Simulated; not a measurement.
**Ca2TeSe (ordered alloy on rocksalt lattice): testing the settings of Wannier runs**

Which of these Wannier inputs for Ca2TeSe (ordered alloy on rocksalt lattice) end well? Each is run as it stands.

Program: the unnamed code. Level of theory: plane waves, PAW; the settings change from run to run, as each input shows. These are calculated values, not measurements.

3 further runs of the same task are left out: 3 that didn't finish. Runs told in other sessions of the task aren't counted.

**1. Starting point**

The structure is tetragonal, space group P4/mmm (No. 123). The conventional cell has a = 4.367 Å, b = 4.367 Å, c = 6.175 Å, α = 90.00°, β = 90.00°, γ = 90.00°. Se (site symmetry 4/mmm) is surrounded by 6 Ca at 3.09 Å. Ca (site symmetry 4/mmm) has 2 Se at 3.09 Å and 4 Te at 3.09 Å in its first shell of neighbours. Around Te (site symmetry 4/mmm) lie 6 Ca at 3.09 Å. Ca (site symmetry 4/mmm) has 2 Te at 3.09 Å and 4 Se at 3.09 Å in its first shell of neighbours.

Coordinates:

```cif
data_structure
_symmetry_space_group_name_H-M 'P4/mmm'
_symmetry_Int_Tables_number 123
_cell_length_a 4.3668
_cell_length_b 4.3668
_cell_length_c 6.1749
_cell_angle_alpha 90.000
_cell_angle_beta 90.000
_cell_angle_gamma 90.000
_cell_volume 117.75
loop_
_atom_site_label
_atom_site_type_symbol
_atom_site_symmetry_multiplicity
_atom_site_Wyckoff_symbol
_atom_site_fract_x
_atom_site_fract_y
_atom_site_fract_z
_atom_site_occupancy
Se1 Se 1 a 0.00000 0.00000 0.00000 1
Ca1 Ca 1 b 0.00000 0.00000 0.50000 1
Te1 Te 1 d 0.50000 0.50000 0.50000 1
Ca2 Ca 1 c 0.50000 0.50000 0.00000 1
```

Cell and atoms come from an earlier r2SCAN relaxation. No run includes spin-orbit coupling, which matters for Te.

**2. Input 1**

input.yaml

```yaml
crystal:
  lattice:
    - [4.3667779981, 0.0, 0.0]
    - [0.0, 4.3667779981, 0.0]
    - [0.0, 0.0, 6.1748506516]
  atoms:
    - { symbol: Se, position: [0.0, 0.0, 0.0] }
    - { symbol: Ca, position: [0.0, 0.0, 0.5] }
    - { symbol: Te, position: [0.5, 0.5, 0.5] }
    - { symbol: Ca, position: [0.5, 0.5, 0.0] }
kpoints:
  mp_grid: { grid: [4, 4, 4] }
  band_path:
    path:
      - [0.0, 0.0, 0.0]
      - [0.0, 0.5, 0.0]
      - [0.5, 0.5, 0.0]
      - [0.0, 0.0, 0.5]
      - [0.0, 0.5, 0.5]
      - [0.5, 0.5, 0.5]
    npoints: 1
hamiltonian:
  xc: hse06
scf:
  occupations: { method: fixed }
  n_extra_bands: 8
output:
  forces: false
  stress: false
  eigenvalues: true
  wannier:
    kmesh: [4, 4, 4]
    projections:
      - { species: Ca, l: s, shell: 4 }
      - { species: Se, l: p, shell: 4 }
      - { species: Te, l: p, shell: 5 }
    minimise: true
    write_hr: true
    conv_tol: 1.0e-08
    max_iter: 3000
    disentanglement: { window: [-3.53, 21.04], frozen_window: [-0.53, 9.84] }
```

On the command line:

```bash
> dft run input.yaml --threads 4 --pin off --max-ram 3686MiB --backend cpu --events-out ev --progress --plain --runs-dir out
```

What it wrote:

```text
Warning: RAYON_NUM_THREADS=4 ignored (pool sized by the plan → 4); use --threads N
scf.n_extra_bands = 8 over 26 filled bands (N_el = 52.0): the run solves 34 bands
Engine: dft, aarch64-unknown-linux-gnu
Pseudopotentials: kind: paw
Pseudopotential: Se, paw, valence charge 16, recommended cutoff 420 eV (normal), Se.paw
Pseudopotential: Ca, paw, valence charge 10, recommended cutoff 420 eV (normal), Ca.paw
Pseudopotential: Te, paw, valence charge 16, recommended cutoff 420 eV (normal), Te.paw
Functional definition: HSE06
  parameter a = 0.25
  parameter omega = 0.11/bohr
  exchange = pbe_x - a*pbe_x_sr(omega) + a*exact_x_sr(omega)
  correlation = pbe_c
davidson cushion auto → on  (no smearing: the cushion is to keep the highest requested band from converging to the state above it; pin scf.eigensolver.cushion to override)
Crystal: 4 atoms, lattice volume = 117.747 Å³
Basis set: ecut = 420 eV, 2301 PW (Γ)
Bands: 34, of which v1, the nominal top of the filled ones, is band 26 counted from 1 (25 counted from 0)
Symmetry: 16 space group operations
Space group: P4/mmm (ITA 123), of the structure as read, at distance tolerance 4.9e-5 Å
k-points: 18 of 64
Non-local potential: Se, projectors of the file, l = 0: 2, l = 1: 2, l = 2: 3, l = 3: 1
Non-local potential: Ca, projectors of the file, l = 0: 3, l = 1: 2, l = 2: 2
Non-local potential: Te, projectors of the file, l = 0: 2, l = 1: 2, l = 2: 2, l = 3: 2
PAW form: soft (Blöchl's): semilocal exchange-correlation on the pseudo side does not see the compensation charge
PAW frozen core: Se, regenerated for the run's functional, and the local potential with it (the file was generated under x = pbe(κ = 0.804, μ = 0.2195149727645171), c = pbe(β = 0.06672455060314922))
PAW frozen core: Ca, regenerated for the run's functional, and the local potential with it (the file was generated under x = pbe(κ = 0.804, μ = 0.2195149727645171), c = pbe(β = 0.06672455060314922))
PAW frozen core: Te, regenerated for the run's functional, and the local potential with it (the file was generated under x = pbe(κ = 0.804, μ = 0.2195149727645171), c = pbe(β = 0.06672455060314922))
PAW one-centre angular grid: Se, 590 points (default); XC on 64 Gauss nodes
PAW one-centre angular grid: Ca, 110 points (default); XC on 64 Gauss nodes
PAW one-centre angular grid: Te, 590 points (default); XC on 64 Gauss nodes
Initial density: superposition of atomic densities (neutral atoms: chi_scale 0, normalization atom), corrected by the library's trained network
Initial wavefunctions: pseudopotential atomic-orbital guess
Functional: x = pbe(κ = 0.804, μ = 0.2195149727645171), c = pbe(β = 0.06672455060314922), warm-up for x = pbe(κ = 0.804, μ = 0.2195149727645171) + 0.25 (exact − pbe) at short range (hse, ω = 0.20786987370883472 Å⁻¹), c = pbe(β = 0.06672455060314922); HSE06 as pw.x's `hse` composes it (authors' and Libxc's form: `xc: wpbeh`)
SCF iter   1: F=—  HF=-16089.944528 eV  |F-HF|=—  |Δ(HF+E_count)|=         —  Δρ=7.84e-4  dr2=1.24e-3  ethr=1.77e-3  ⟨swp⟩=12.2  Hψ=3348  notcnv=0
preconditioner: auto → none  [insulator: Δε(μ)=1.714 eV  Ē_g=8.168 eV  n_scr=28 (ndim 8)  ℏωp=13.7 eV  f_vac=0.000]
SCF iter   2: F=-16089.945247 eV  HF=-16089.945293 eV  |F-HF|=4.58e-5  |Δ(HF+E_count)|=   7.65e-4  Δρ=3.46e-4  dr2=1.76e-4  ethr=2.38e-6  ⟨swp⟩=5.2  Hψ=2277  notcnv=0
SCF 1 stopped early in 2 iterations: F = -16089.945247 eV  dr2 = 1.76e-4
Initial density: handed on by an earlier stage of this run
Initial wavefunctions: those handed on with the density
Functional: x = pbe(κ = 0.804, μ = 0.2195149727645171) + 0.25 (exact − pbe) at short range (hse, ω = 0.20786987370883472 Å⁻¹), c = pbe(β = 0.06672455060314922); HSE06 as pw.x's `hse` composes it (authors' and Libxc's form: `xc: wpbeh`)
Exchange kernel: α = 0.2500, screened, ω = 0.2079 Å⁻¹, Wigner–Seitz truncation, v(0) = 1042.9094 eV·Å³, q-mesh 4×4×4, nearest image of the exchange supercell L = 17.47 Å, pair-density grid 20×20×27, without the augmentation charges, whose exchange is taken in its separable form by FFT convolution over the k-point mesh (sized by the pseudopotential files, 30×30×45 at the most), smooth part of the exact exchange by density-matrix convolution
Frozen-core exchange: fock
SCF iter   1: F=—  HF=-16098.001984 eV  |F-HF|=—  |Δ(HF+E_count)|=         —  Δρ=3.61e-3  dr2=3.55e-2  ethr=3.39e-6  ⟨swp⟩=9.1  Hψ=3279  notcnv=0
preconditioner: auto → none  [insulator: Δε(μ)=2.661 eV  Ē_g=9.882 eV  n_scr=28 (ndim 8)  ℏωp=13.7 eV  f_vac=0.000]
SCF iter   2: F=—  HF=-16097.983146 eV  |F-HF|=—  |Δ(HF+E_count)|=   1.88e-2  Δρ=1.81e-3  dr2=3.56e-3  ethr=3.39e-6  ⟨swp⟩=5.1  Hψ=2440  notcnv=0
SCF iter   3: F=—  HF=-16097.996093 eV  |F-HF|=—  |Δ(HF+E_count)|=   1.29e-2  Δρ=1.04e-3  dr2=1.14e-3  ethr=3.39e-6  ⟨swp⟩=4.9  Hψ=2051  notcnv=0
SCF iter   4: F=—  HF=-16097.995690 eV  |F-HF|=—  |Δ(HF+E_count)|=   4.03e-4  Δρ=4.55e-4  dr2=1.67e-4  ethr=2.14e-6  ⟨swp⟩=3.9  Hψ=1602  notcnv=0  defer=8
iter 5 solved again at ethr=1.21e-8 eV; its pass at ethr=2.77e-7 eV (dr2=6.28e-6 eV) is discarded
SCF iter   5: F=—  HF=-16097.995658 eV  |F-HF|=—  |Δ(HF+E_count)|=   3.19e-5  Δρ=6.22e-5  dr2=3.94e-5  ethr=1.21e-8  ⟨swp⟩=3.8  Hψ=3109  notcnv=0
SCF iter   6: F=—  HF=-16097.996065 eV  |F-HF|=—  |Δ(HF+E_count)|=   4.07e-4  Δρ=1.16e-4  dr2=3.49e-5  ethr=1.21e-8  ⟨swp⟩=6.0  Hψ=2307  notcnv=0
SCF iter   7: F=-16097.996051 eV  HF=-16097.996051 eV  |F-HF|=8.97e-8  |Δ(HF+E_count)|=   1.35e-5  Δρ=1.46e-5  dr2=5.21e-7  ethr=1.21e-8  ⟨swp⟩=4.9  Hψ=1875  notcnv=0
SCF 2 stopped early in 7 iterations: F = -16097.996051 eV  dr2 = 5.21e-7
hybrid outer 1: dexx = +1.628e-2 eV, tail = 9.04e-5 eV
Exchange kernel: α = 0.2500, screened, ω = 0.2079 Å⁻¹, Wigner–Seitz truncation, v(0) = 1042.9094 eV·Å³, q-mesh 4×4×4, nearest image of the exchange supercell L = 17.47 Å, pair-density grid 20×20×27, without the augmentation charges, whose exchange is taken in its separable form by FFT convolution over the k-point mesh (sized by the pseudopotential files, 30×30×45 at the most), smooth part of the exact exchange by density-matrix convolution
Frozen-core exchange: fock
SCF iter   1: F=—  HF=-16097.996231 eV  |F-HF|=—  |Δ(HF+E_count)|=         —  Δρ=3.90e-5  dr2=2.74e-6  ethr=8.69e-7  ⟨swp⟩=4.6  Hψ=1599  notcnv=0
preconditioner: auto → none  [insulator: Δε(μ)=2.577 eV  Ē_g=9.731 eV  n_scr=28 (ndim 8)  ℏωp=13.7 eV  f_vac=0.000]
iter 2 solved again at ethr=9.45e-11 eV; its pass at ethr=4.95e-9 eV (dr2=4.91e-8 eV) is discarded
SCF iter   2: F=—  HF=-16097.996230 eV  |F-HF|=—  |Δ(HF+E_count)|=   8.77e-7  Δρ=1.27e-5  dr2=1.45e-7  ethr=9.45e-11  ⟨swp⟩=3.2  Hψ=3511  notcnv=0
SCF iter   3: F=-16097.996231 eV  HF=-16097.996231 eV  |F-HF|=2.61e-8  |Δ(HF+E_count)|=   6.56e-7  Δρ=5.90e-6  dr2=3.62e-8  ethr=9.45e-11  ⟨swp⟩=6.5  Hψ=2273  notcnv=0  defer=14
SCF 3 converged in 3 iterations: F = -16097.996231 eV  dr2 = 3.62e-8
hybrid outer 2: dexx = +9.438e-7 eV, tail = 9.63e-8 eV, Δε = 3.02e-3 eV (about 1.77e-4 eV left of the loop's levels)
the search or the solves at the SCF's close seem to have found levels that the self-consistency loop had missed (the run counts 4). By its estimate they hold under 1e-12 electrons; where the run keeps them, the occupations were computed again with them
NSCF: frozen V_eff on 6 k-points
NSCF: frozen V_eff on 22 k-points
the Wannier pass solved 22 of the 64 points of its mesh, and has the states at the others by symmetry: states obtained by the crystal's operations at points that were solved too leave a residual of 1.65e-13 eV (read by the count's bands and the next), within 6.67e-6 eV
NSCF: frozen V_eff on 22 k-points
the Wannier pass solved 22 of the 64 points of its mesh, and has the states at the others by symmetry: states obtained by the crystal's operations at points that were solved too leave a residual of 2.38e-13 eV (read by the count's bands and the next), within 6.67e-6 eV
NSCF: frozen V_eff on 22 k-points
the Wannier pass solved 22 of the 64 points of its mesh, and has the states at the others by symmetry: states obtained by the crystal's operations at points that were solved too leave a residual of 2.34e-13 eV (read by the count's bands and the next), within 6.67e-6 eV
NSCF: frozen V_eff on 22 k-points
the Wannier pass solved 22 of the 64 points of its mesh, and has the states at the others by symmetry: states obtained by the crystal's operations at points that were solved too leave a residual of 2.08e-13 eV (read by the count's bands and the next), within 6.67e-6 eV
hybrid SCF converged: 2 outer / 10 inner (+2 warm-up), last move |dexx| = 9.44e-7 eV, tail = 9.63e-8 eV
Stability not checked: this state was not tested for a lower state beside it, because the functional holds exact exchange (a hybrid, or Hartree-Fock), whose exchange loop this test does not read (fock_operator; see scf.lower_state_search)
Free energy (F): -16097.996231 eV
Frozen-core exchange: fock
Harris-Foulkes:  -16097.996231 eV  (|F-HF|=2.61e-8)
Internal energy: -16097.996231 eV  (E = F + TS)
E sigma→0 (E₀):  -16097.996231 eV
Fermi energy:    6.468410 eV
--- Per-component energies (eV) ---
  E_band       = -1051.437207
  E_kinetic    = 855.635684
  E_local      = -5332.746863  (includes V_loc(G=0)·N_el)
  E_nonlocal   = -781.872444
  E_hartree    = 2584.134921
  E_xc         = -405.151875
  E_vxc        = -436.473313  (∫ρ·V_xc dr)
  E_exx        = -171.009646  (= α·E_x^exact, valence–valence)
  E_paw        = -8226.297219  (= ΣΔE_a)
  E_vpaw       = -182.224565  (= ΣTr[D̂ρ^β])
  E_aug_tail   = -0.000754  (compensation charges beyond the density's cutoff)
  E_ewald      = -4619.131895
  E_core_change = -1.556140  (= ΣΔE_core)
  E_smearing   = -0.000000  (= −TS)
  E_closure    = 0.000000  (closes the sum)
  Σ components = -16097.996231   (vs F -16097.996231, Δ=-3.64e-12)
--- Band table (eV; the first three rows and the last of 18) ---
  k-point 0: bands = ["-43.1285", "-43.1276", "-43.1248", "-43.1248", "-43.1242", "-37.0034", "-36.9397", "-31.0429", "-31.0414", "-31.0261", "-31.0261", "-31.0261", "-16.5815", "-16.5135", "-16.5135", "-16.4870", "-16.4870", "-16.4542", "-6.0633", "-4.5763", "3.5619", "5.3221", "5.3221", "6.4356", "6.4684", "6.4684", "9.0441", "10.3507", "10.8646", "10.8646", "10.9210", "11.1847", "11.3787", "11.7570"]
  k-point 1: bands = ["-43.1285", "-43.1276", "-43.1248", "-43.1248", "-43.1242", "-37.0032", "-36.9398", "-31.0433", "-31.0414", "-31.0261", "-31.0261", "-31.0261", "-16.5783", "-16.5105", "-16.5105", "-16.4898", "-16.4898", "-16.4587", "-6.0000", "-4.5843", "3.6328", "5.4187", "5.4187", "5.4396", "6.2168", "6.2168", "9.2163", "10.5642", "10.9502", "11.4416", "11.4416", "11.4688", "11.7081", "12.1851"]
  k-point 2: bands = ["-43.1285", "-43.1276", "-43.1248", "-43.1248", "-43.1242", "-37.0031", "-36.9399", "-31.0437", "-31.0414", "-31.0261", "-31.0261", "-31.0261", "-16.5749", "-16.5062", "-16.5062", "-16.4938", "-16.4938", "-16.4635", "-5.9328", "-4.5967", "4.0302", "4.3496", "5.6232", "5.6232", "5.8753", "5.8753", "9.5263", "10.0925", "11.3244", "11.6043", "11.7562", "12.0185", "12.5153", "12.5153"]
  k-point 17: bands = ["-43.1285", "-43.1276", "-43.1248", "-43.1248", "-43.1241", "-37.0006", "-36.9375", "-31.0434", "-31.0403", "-31.0263", "-31.0263", "-31.0238", "-16.5694", "-16.5325", "-16.5325", "-16.5252", "-16.5252", "-16.4574", "-5.6556", "-4.0562", "4.0998", "4.0998", "4.2887", "4.2887", "4.5829", "4.6534", "11.3775", "11.3775", "11.7265", "11.7557", "11.7557", "12.2815", "12.9869", "13.1267"]
Error: a combination of the trial orbitals is all but absent from the optimal subspace at ik = 0: its weight there is 1.8e-15 of the largest combination's or less, which the computation cannot tell from zero, so that the projections give no starting gauge (the trial orbitals are those of output.wannier.projections, and ik = 0 is k-point 1 of the .win and .amn files); move output.wannier.disentanglement.frozen_window, whose bands are always kept in the subspace
```

Wall time 8.2 min (4 threads of Arm Neoverse V2, shared host); peak memory 2.4 GiB.

Diagnosis: It ended in an error. Some combination of the trial orbitals has almost no weight, at one k point, in the states chosen from the window. Cure: choose trial orbitals that match the bands, or move the windows as the message advises.

(Continued in part 2 of 2.)
